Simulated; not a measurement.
Write a Python script for the program through its Python package that makes a single point in a Gaussian basis of C2H8FNSi, SMILES NCC(F)[SiH3]. Use: r2scan0, def2-TZVP basis, multiplicity 1.

```xyz
13

N    -1.0832   -1.4050    0.8876
C     0.2612   -0.9177    0.7989
C     0.5915   -0.1660   -0.5083
F     0.1458   -0.8357   -1.5519
Si    0.1229    1.6118   -0.6183
H    -1.3411   -1.8737    0.0233
H    -1.7350   -0.5566    0.8513
H     0.9166   -1.8055    0.8401
H     0.5152   -0.3056    1.7304
H     1.7124   -0.2186   -0.6060
H     0.7701    2.4020    0.5002
H     0.5432    2.2328   -1.8813
H    -1.3991    1.8030   -0.4512
```

Script `energy_c2h8fnsi.py`:
```python
from pathlib import Path

import dft as az

system = (
    az.Crystal.molecule()
    .atom("N", [-1.0832, -1.405, 0.8876])
    .atom("C", [0.2612, -0.9177, 0.7989])
    .atom("C", [0.5915, -0.166, -0.5083])
    .atom("F", [0.1458, -0.8357, -1.5519])
    .atom("Si", [0.1229, 1.6118, -0.6183])
    .atom("H", [-1.3411, -1.8737, 0.0233])
    .atom("H", [-1.735, -0.5566, 0.8513])
    .atom("H", [0.9166, -1.8055, 0.8401])
    .atom("H", [0.5152, -0.3056, 1.7304])
    .atom("H", [1.7124, -0.2186, -0.606])
    .atom("H", [0.7701, 2.402, 0.5002])
    .atom("H", [0.5432, 2.2328, -1.8813])
    .atom("H", [-1.3991, 1.803, -0.4512])
)

job = (
    system.calculation()
    .basis(gaussian="def2-TZVP")
    .functional("R2SCAN0")
    .orbitals()
)
out = job.run(runs_dir="c2h8fnsi_runs")
data = out.report

print("reference energy %16.6f eV" % data["reference_energy_ev"])
print("total energy     %16.6f eV" % data["free_energy_ev"])
print("occupied (up, down):", data["n_occupied"], " virtual:", data["n_virtual"], " frozen:", data["n_frozen"])

lines = Path(data["orbitals_path"]).read_text().splitlines()
field_of = lambda key: [line.split("=")[1].strip() for line in lines if line.startswith(key)]
orbitals = [(27.211386 * float(e), s, float(n)) for e, s, n in zip(field_of("Ene="), field_of("Spin="), field_of("Occup="))]
homo = max(e for e, _, n in orbitals if n > 0.5)
lumo = min(e for e, _, n in orbitals if n < 0.5)
for e, spin, n in sorted(orbitals):
    if homo - 6 < e < lumo + 5:
        print(f"{spin:6s} {e:10.3f} eV  occupation {n:.0f}")
```

```console
$ python energy_c2h8fnsi.py
reference energy    -14285.943342 eV
total energy        -14285.943342 eV
occupied (up, down): [25, 25]  virtual: [184, 184]  frozen: 0
Alpha     -13.263 eV  occupation 2
Alpha     -12.055 eV  occupation 2
Alpha     -10.839 eV  occupation 2
Alpha     -10.647 eV  occupation 2
Alpha     -10.034 eV  occupation 2
Alpha      -9.775 eV  occupation 2
Alpha      -8.695 eV  occupation 2
Alpha      -7.497 eV  occupation 2
Alpha       0.796 eV  occupation 0
Alpha       1.108 eV  occupation 0
Alpha       1.365 eV  occupation 0
Alpha       1.786 eV  occupation 0
Alpha       2.163 eV  occupation 0
Alpha       2.442 eV  occupation 0
Alpha       3.102 eV  occupation 0
Alpha       3.287 eV  occupation 0
Alpha       3.669 eV  occupation 0
Alpha       4.576 eV  occupation 0
Alpha       4.650 eV  occupation 0
Alpha       5.197 eV  occupation 0
Alpha       5.665 eV  occupation 0
```

Total energies depend on the basis set; only differences at equal settings carry meaning. The geometry is a force-field or estimated start, not a minimum of this method, and the basis set is short of its limit. Alpha marks a spatial orbital of a restricted run, filled by both spins. Levels such as HOMO and LUMO are orbital energies: with these approximate functionals they aren't the ionisation energy and electron affinity, and their gap isn't the fundamental gap. The whole script took 14 s on 1 thread of Intel(R) Xeon(R) Platinum 8259CL CPU @ 2.50GHz (Skylake/Cascade Lake) (shared host), peak memory 0.55 GiB.

(Lines on the test bed's own set-up are left out of the output.)
